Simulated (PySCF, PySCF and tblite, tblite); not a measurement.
**C₈H₇BrO₂: conformers and averaged spectra**

Aim: find the conformers of C₈H₇BrO₂ (`COC(=O)c1ccc(Br)cc1`), weigh them, and average their properties.

Programs: PySCF 2.14.0 with density-fitted response routines of our own, and tblite 0.8.0. All values are computed, except where a source is named. Atoms count from 0 throughout.

### Step 1. The starting structure

18 atoms, charge 0, multiplicity 1; geometry from: MMFF94s geometry.

Bonds of the start (Å): C0–H11 1.10, C0–H12 1.09, C0–H13 1.10, C0–O1 1.42, C10–H17 1.09, C2–C4 1.48, C2–O3 1.21, C4–C10 1.40, C4–C5 1.41, C5–C6 1.41, C5–H14 1.09, C6–C7 1.40, C6–H15 1.07, C7–Br8 1.89, C7–C9 1.40, C9–C10 1.40, C9–H16 1.09, O1–C2 1.38.

### Step 2. GFN2-xTB relaxation, conformer 1

The job: settings as JSON, then the geometry in Å.

```
{"job": {"xc": "GFN2-xTB", "basis": "xTB", "kind": "relax"}, "charge": 0, "multiplicity": 1}
C     -3.458700    -0.253400     0.069100
O     -2.117000     0.091400    -0.240200
C     -1.192300    -0.552300     0.551600
O     -1.454700    -1.337600     1.429900
C      0.181400    -0.147600     0.182500
C      0.444400     0.770800    -0.854300
C      1.769600     1.118900    -1.166000
C      2.827400     0.549200    -0.443700
Br     4.608300     1.008600    -0.868800
C      2.565000    -0.369400     0.579100
C      1.247800    -0.714600     0.883900
H     -3.717900     0.029800     1.099600
H     -3.646200    -1.317800    -0.080900
H     -4.110300     0.310700    -0.611700
H     -0.362200     1.235300    -1.417100
H      1.960300     1.829200    -1.948200
H      3.387500    -0.813000     1.137700
H      1.058600    -1.432100     1.685600
```

Run with:

```
$ OMP_NUM_THREADS=1 python ens_run.py task.json out
```

The driver reads the study from task.json and runs its stages one after another.

Output:

```text
step      E/eV     max force
  0    -895.52113    1.422
  1    -895.58816    0.474
  2    -895.60665    0.271
  3    -895.61208    0.196
  4    -895.61544    0.191
  5    -895.61737    0.188
  6    -895.61852    0.073
  7    -895.61914    0.055
  8    -895.61966    0.083
  9    -895.62005    0.072
 10    -895.62021    0.034
 11    -895.62021    0.034
 12    -895.62027    0.020
 13    -895.62038    0.020
 14    -895.62043    0.022
 15    -895.62050    0.021
 16    -895.62054    0.023
 17    -895.62056    0.011
 18    -895.62058    0.011
 19    -895.62059    0.012
 20    -895.62061    0.008
 21    -895.62061    0.006
 22    -895.62062    0.004
 23    -895.62062    0.004
```

Relaxing gained 0.099 eV and moved the atoms by 0.02 Å on average (rms).

### Step 3. Shieldings, conformer 1: B3LYP/pcSseg-1 in chloroform

The job: settings as JSON, then the geometry in Å.

```
{"job": {"xc": "B3LYP", "basis": "pcSseg-1", "solvent": "chloroform", "kind": "nmr", "pop": true}, "charge": 0, "multiplicity": 1}
C     -3.463312    -0.252357     0.071986
O     -2.112466     0.074571    -0.218579
C     -1.187904    -0.536662     0.534983
O     -1.459126    -1.320757     1.410439
C      0.195389    -0.139790     0.170176
C      0.455845     0.773379    -0.848496
C      1.758797     1.114614    -1.155562
C      2.796661     0.538706    -0.439163
Br     4.589415     1.008437    -0.863886
C      2.556442    -0.371240     0.578649
C      1.251676    -0.707658     0.879552
H     -3.703831     0.012322     1.103689
H     -3.632134    -1.322619    -0.063354
H     -4.070582     0.322272    -0.622590
H     -0.363180     1.212010    -1.395763
H      1.971115     1.820878    -1.943405
H      3.379280    -0.806779     1.124039
H      1.029159    -1.413010     1.665629
```

Output:

```text
coarse grid: 76440 points
cycle   1  E = -3033.2277513207  dE =  8.052e-01  |g| = 1.198e+00  |ddm| = 4.473e+00
cycle   2  E = -3032.8594603416  dE =  3.683e-01  |g| = 1.747e+00  |ddm| = 2.478e+00
cycle   3  E = -3033.3757598306  dE = -5.163e-01  |g| = 4.227e-01  |ddm| = 1.982e+00
cycle   4  E = -3033.4022335100  dE = -2.647e-02  |g| = 1.743e-01  |ddm| = 4.206e-01
cycle   5  E = -3033.4072372929  dE = -5.004e-03  |g| = 4.192e-02  |ddm| = 1.398e-01
cycle   6  E = -3033.4075045729  dE = -2.673e-04  |g| = 1.129e-02  |ddm| = 3.754e-02
cycle   7  E = -3033.4075322971  dE = -2.772e-05  |g| = 2.423e-03  |ddm| = 1.497e-02
cycle   8  E = -3033.4075334267  dE = -1.130e-06  |g| = 1.164e-03  |ddm| = 3.112e-03
final grid: 162760 points
cycle   9  E = -3033.4074884670  dE =  8.844e-07  |g| = 2.216e-03  |ddm| = 3.796e-03
cycle  10  E = -3033.4074847397  dE =  3.727e-06  |g| = 4.394e-03  |ddm| = 6.178e-03
cycle  11  E = -3033.4074897377  dE = -4.998e-06  |g| = 2.683e-04  |ddm| = 4.095e-03
cycle  12  E = -3033.4074897510  dE = -1.324e-08  |g| = 4.791e-05  |ddm| = 2.344e-04
cycle  13  E = -3033.4074897514  dE = -4.511e-10  |g| = 9.361e-06  |ddm| = 4.596e-05
converged SCF energy = -3033.4074897514

GIAO shielding tensors (ppm)
atom      isotropic    diamagn.    paramagn.     s11        s22        s33       span
  0 C      126.603     239.656    -113.054     96.225    110.205    173.377     77.152
  1 O      147.852     403.930    -256.078    -38.351    233.669    248.238    286.589
  2 C        6.945     251.399    -244.454    -84.649     41.133     64.350    148.999
  3 O      -65.428     405.786    -471.214   -322.592   -206.868    333.175    655.767
  4 C       46.938     260.257    -213.319    -47.526     32.212    156.127    203.652
  5 C       44.178     249.868    -205.690    -58.035     21.460    169.109    227.144
  6 C       43.222     250.193    -206.972    -58.352     38.686    149.332    207.684
  7 C       28.164     256.676    -228.512    -67.254     38.355    113.390    180.643
  8 Br    1933.986    3120.452   -1186.466   1445.957   1482.017   2873.985   1428.028
  9 C       43.081     249.364    -206.283    -58.187     37.949    149.482    207.669
 10 C       43.271     248.339    -205.068    -64.004     22.917    170.899    234.903
 11 H       27.547      27.069       0.478     23.850     25.221     33.570      9.719
 12 H       27.539      27.065       0.474     23.840     25.223     33.553      9.713
 13 H       27.639      27.033       0.606     23.527     26.346     33.043      9.515
 14 H       23.504      33.403      -9.899     18.614     22.986     28.911     10.297
 15 H       23.992      29.942      -5.950     18.891     23.008     30.076     11.185
 16 H       23.930      29.405      -5.475     18.853     23.033     29.903     11.049
 17 H       23.395      32.671      -9.277     18.956     23.132     28.096      9.140
```

Run time: 1.9 min. Hardware: 1 thread of Intel Xeon Platinum 8259CL at 2.50GHz, shared host; peak memory 1.3 GiB.

In short: HOMO -7.12 eV, LUMO -1.77 eV; dipole 2.31 D.

The fields below are evaluated on a grid from the run's orbitals.

Frontier orbitals at B3LYP/pcSseg-1, with the share of their density that lies nearest to each atom:

```csv
orbital,energy (eV),lies on
HOMO,-7.12,"Br8 35 %; C4, C7 about 17 % each; C6, C9 about 7 % each"
LUMO,-1.77,"C2, C4, C7 about 16 % each; O3 11 %; C5, C10 about 9 % each"
```

ELF in a plane through or near 16 of the atoms.

Values, 10 rows by 14 columns:
```
0.00 0.00 0.00 0.00 0.00 0.00 0.00 0.00 0.00 0.00 0.00 0.00 0.00 0.00
0.00 0.00 0.00 0.00 0.01 0.02 0.00 0.00 0.00 0.00 0.00 0.00 0.00 0.00
0.00 0.00 0.16 0.03 0.95 0.98 0.02 0.87 0.01 0.00 0.01 0.00 0.00 0.00
0.00 0.12 0.83 0.72 0.52 0.82 0.50 1.00 0.04 0.14 0.97 0.99 0.00 0.00
0.00 0.24 0.49 0.24 0.40 0.63 0.28 0.49 0.71 0.65 0.64 0.72 0.00 0.00
0.00 0.36 0.88 0.56 0.80 0.37 0.61 0.40 0.33 0.34 0.64 0.16 0.00 0.00
0.00 0.03 0.40 0.04 0.90 0.83 0.27 0.11 0.80 0.76 0.03 0.02 0.00 0.00
0.00 0.00 0.00 0.70 0.99 0.07 1.00 0.07 0.90 0.78 0.01 0.00 0.00 0.00
0.00 0.00 0.00 0.00 0.03 0.00 0.88 0.02 0.13 0.04 0.00 0.00 0.00 0.00
0.00 0.00 0.00 0.00 0.00 0.00 0.00 0.00 0.00 0.00 0.00 0.00 0.00 0.00
```
The map spans 14.7 Å across and 9.9 Å up, centred on the molecule. Atoms in the plane (x, y in Å): C0 (3.5, 0.3), O1 (2.1, 0.5), C2 (1.3, -0.6), O3 (1.7, -1.7), C4 (-0.2, -0.2), C5 (-0.6, 1.1), C6 (-2.0, 1.3), C7 (-2.9, 0.3), Br8 (-4.7, 0.6), C9 (-2.4, -1.0), C10 (-1.1, -1.3), H13 (3.9, 1.3), H14 (0.1, 1.9), H15 (-2.3, 2.4), H16 (-3.2, -1.8), H17 (-0.7, -2.3).

On the surface of density 0.002 e/bohr³ the electrostatic potential runs from -1.68 V near O3 to 1.12 V near H13.

### Step 4. Couplings, conformer 1: B3LYP/6-31G*+pcJ-1

Changed since step 3:

```diff
@@ -1,2 +1,2 @@
-{"job": {"xc": "B3LYP", "basis": "pcSseg-1", "solvent": "chloroform", "kind": "nmr", "pop": true}, "charge": 0, "multiplicity": 1}
+{"job": {"xc": "B3LYP", "basis": {"default": "6-31G*", "H": "pcJ-1"}, "nuclei": ["H", "F", "P", "Si", "B"], "kind": "j"}, "charge": 0, "multiplicity": 1}
 C     -3.463312    -0.252357     0.071986
```

Output:

```text
coarse grid: 76440 points
cycle   1  E = -3033.2224847364  dE =  9.794e-01  |g| = 9.547e-01  |ddm| = 4.514e+00
cycle   2  E = -3032.7742534712  dE =  4.482e-01  |g| = 1.779e+00  |ddm| = 2.393e+00
cycle   3  E = -3033.3789043654  dE = -6.047e-01  |g| = 3.410e-01  |ddm| = 1.790e+00
cycle   4  E = -3033.4008589765  dE = -2.195e-02  |g| = 1.108e-01  |ddm| = 3.639e-01
cycle   5  E = -3033.4029980860  dE = -2.139e-03  |g| = 3.014e-02  |ddm| = 9.892e-02
cycle   6  E = -3033.4032031506  dE = -2.051e-04  |g| = 1.017e-02  |ddm| = 4.064e-02
cycle   7  E = -3033.4032291120  dE = -2.596e-05  |g| = 3.676e-03  |ddm| = 1.482e-02
cycle   8  E = -3033.4032322399  dE = -3.128e-06  |g| = 9.758e-04  |ddm| = 4.224e-03
final grid: 162760 points
cycle   9  E = -3033.4031891212  dE =  5.945e-07  |g| = 1.871e-03  |ddm| = 3.310e-03
cycle  10  E = -3033.4031861670  dE =  2.954e-06  |g| = 3.942e-03  |ddm| = 5.684e-03
cycle  11  E = -3033.4031899795  dE = -3.812e-06  |g| = 3.682e-04  |ddm| = 3.818e-03
cycle  12  E = -3033.4031900086  dE = -2.918e-08  |g| = 4.929e-05  |ddm| = 3.850e-04
cycle  13  E = -3033.4031900092  dE = -5.111e-10  |g| = 1.127e-05  |ddm| = 5.404e-05
converged SCF energy = -3033.4031900092

Indirect spin-spin couplings (Hz)
  i      j    bonds     total        FC       PSO       DSO        SD
 11 H   12 H    2    -13.130   -12.683     1.833    -2.280         -
 11 H   13 H    2    -10.948   -10.322     2.031    -2.656         -
 11 H   14 H    6     -0.232    -0.059     0.491    -0.664         -
 11 H   17 H    6     -0.216    -0.077     0.358    -0.498         -
 12 H   13 H    2    -10.947   -10.321     2.031    -2.656         -
 12 H   14 H    6     -0.234    -0.058     0.496    -0.672         -
 12 H   17 H    6     -0.215    -0.076     0.357    -0.496         -
 13 H   16 H    7     -0.207     0.011     0.523    -0.741         -
 13 H   17 H    6     -0.284     0.023     0.706    -1.013         -
 14 H   15 H    3      9.974     9.849     0.052     0.073         -
 14 H   17 H    4      1.441     2.045     1.192    -1.796         -
 15 H   16 H    4      1.326     2.016     1.213    -1.902         -
 16 H   17 H    3     10.005     9.904     0.099     0.001         -
```

It took 1.7 min on 1 thread of Intel Xeon Platinum 8259CL at 2.50GHz, shared host; peak memory 1.2 GiB.

In short: HOMO -6.91 eV, LUMO -1.47 eV; dipole 1.97 D.

### Step 5. Boltzmann average: properties at B3LYP/pcSseg-1 in chloroform

The job: settings as JSON, then the geometry in Å.

```
{"job": {"study": "conf", "smiles": "COC(=O)c1ccc(Br)cc1", "search": {"seed": 9364, "n_embed": 90, "ff_keep": 18, "window": 3.0, "nmax": 6, "temps": [200, 250, 298.15, 350, 400], "t_ref": 298.15, "order": 0.0005}, "level": {"nmr": {"xc": "B3LYP", "basis": "pcSseg-1", "solvent": "chloroform"}, "j": {"xc": "B3LYP", "basis": {"default": "6-31G*", "H": "pcJ-1"}, "nuclei": ["H", "F", "P", "Si", "B"]}}, "kind": "conf"}, "charge": 0, "multiplicity": 1}
C     -3.463312    -0.252357     0.071986
O     -2.112466     0.074571    -0.218579
C     -1.187904    -0.536662     0.534983
O     -1.459126    -1.320757     1.410439
C      0.195389    -0.139790     0.170176
C      0.455845     0.773379    -0.848496
C      1.758797     1.114614    -1.155562
C      2.796661     0.538706    -0.439163
Br     4.589415     1.008437    -0.863886
C      2.556442    -0.371240     0.578649
C      1.251676    -0.707658     0.879552
H     -3.703831     0.012322     1.103689
H     -3.632134    -1.322619    -0.063354
H     -4.070582     0.322272    -0.622590
H     -0.363180     1.212010    -1.395763
H      1.971115     1.820878    -1.943405
H      3.379280    -0.806779     1.124039
H      1.029159    -1.413010     1.665629
```

Output:

```text
conformer  sym    E(xTB)   E(DFT)   G(298.15 K)  weight  dipole/D
    1     Cs      0.000    0.000    0.000   1.0000    2.314

mean shielding (ppm) by class
class atoms           200 K      250 K   298.15 K      350 K      400 K
  0 C  0            126.603    126.603    126.603    126.603    126.603
  1 O  1            147.852    147.852    147.852    147.852    147.852
  2 C  2              6.945      6.945      6.945      6.945      6.945
  3 O  3            -65.428    -65.428    -65.428    -65.428    -65.428
  4 C  4             46.938     46.938     46.938     46.938     46.938
  5 C  5,10          43.724     43.724     43.724     43.724     43.724
  6 C  6,9           43.151     43.151     43.151     43.151     43.151
  7 C  7             28.164     28.164     28.164     28.164     28.164
  8 Br 8           1933.986   1933.986   1933.986   1933.986   1933.986
  9 H  11,12,13      27.575     27.575     27.575     27.575     27.575
 10 H  14,17         23.449     23.449     23.449     23.449     23.449
 11 H  15,16         23.961     23.961     23.961     23.961     23.961
```

The search (ETKDG and KDG, MMFF94s, GFN2-xTB) embedded 90 structures, kept 1 distinct ones after the force field and 1 after xTB; 1 was carried on (window 3.0 kcal/mol at the search's own energies). Energies: B3LYP/pcSseg-1 in chloroform with D3(BJ).

Conformer by conformer (298 K):

```csv
no.,group,mirror pair,ΔE xTB,ΔE DFT,ΔG,weight (%),μ (D),C0–O1–C2–O3 (°),O1–C2–C4–C5 (°),"A, B, C (GHz)"
1,Cs,no,0.00,0.00,0.00,100.0,2.31,0,0,"3.45, 0.29, 0.26"
```

Energies in kcal/mol. ΔG holds xTB vibrations and rotation, symmetry numbers and mirror pairs.

Shifts against references run at the same level ($^{13}$C TMS 182.6, $^{1}$H TMS 31.81 ppm of shielding), by class of atoms, at 298 K:

```csv
atoms,environment,average
C2,ester carbonyl carbon,175.6
C7,aromatic carbon bearing bromine,154.4
"C6, C9",aromatic CH,139.4
"C5, C10",aromatic CH,138.8
C4,substituted aromatic carbon,135.6
C0,methyl carbon bonded to O,56.0
"H14, H17",hydrogen on an aromatic CH,8.36
"H15, H16",hydrogen on an aromatic CH,7.85
"H11, H12, H13",hydrogen on a methyl carbon bonded to O,4.24
O3,ester carbonyl oxygen,-65.4 (σ)
O1,ester alkoxy oxygen,147.9 (σ)
Br8,bromine bonded to C,1934 (σ)
```

Couplings (Hz, B3LYP/6-31G*+pcJ-1; one pair named for each class), from conformers that hold 100 % of the weight:

```csv
pair,bonds,average
H11–H12,2,-11.7
H14–H15,3,10.0
H14–H17,4,1.4
H15–H16,4,1.3
```

Effective distances for nuclear Overhauser effects, ⟨r⁻⁶⟩^(−1/6) over all pairs of two classes (Å): H14···H15 2.78.

### Step 6. Results

| quantity | value |
| --- | --- |
| conformers | 1; the first in weight is no. 1 (Cs), 100 % at 298 K |
| root-mean-square dipole | 2.31 D |
| averaged $^{13}$C shifts (B3LYP/pcSseg-1 in chloroform) | 175.6, 154.4, 139.4, 138.8, 135.6, 56.0 ppm |
| averaged $^{1}$H shifts (B3LYP/pcSseg-1 in chloroform) | 8.36, 7.85, 4.24 ppm |

In words: The search found one conformer in the window, so the averages are its own values. Spin-orbit coupling is left out, which matters at and beside the heavy atoms.
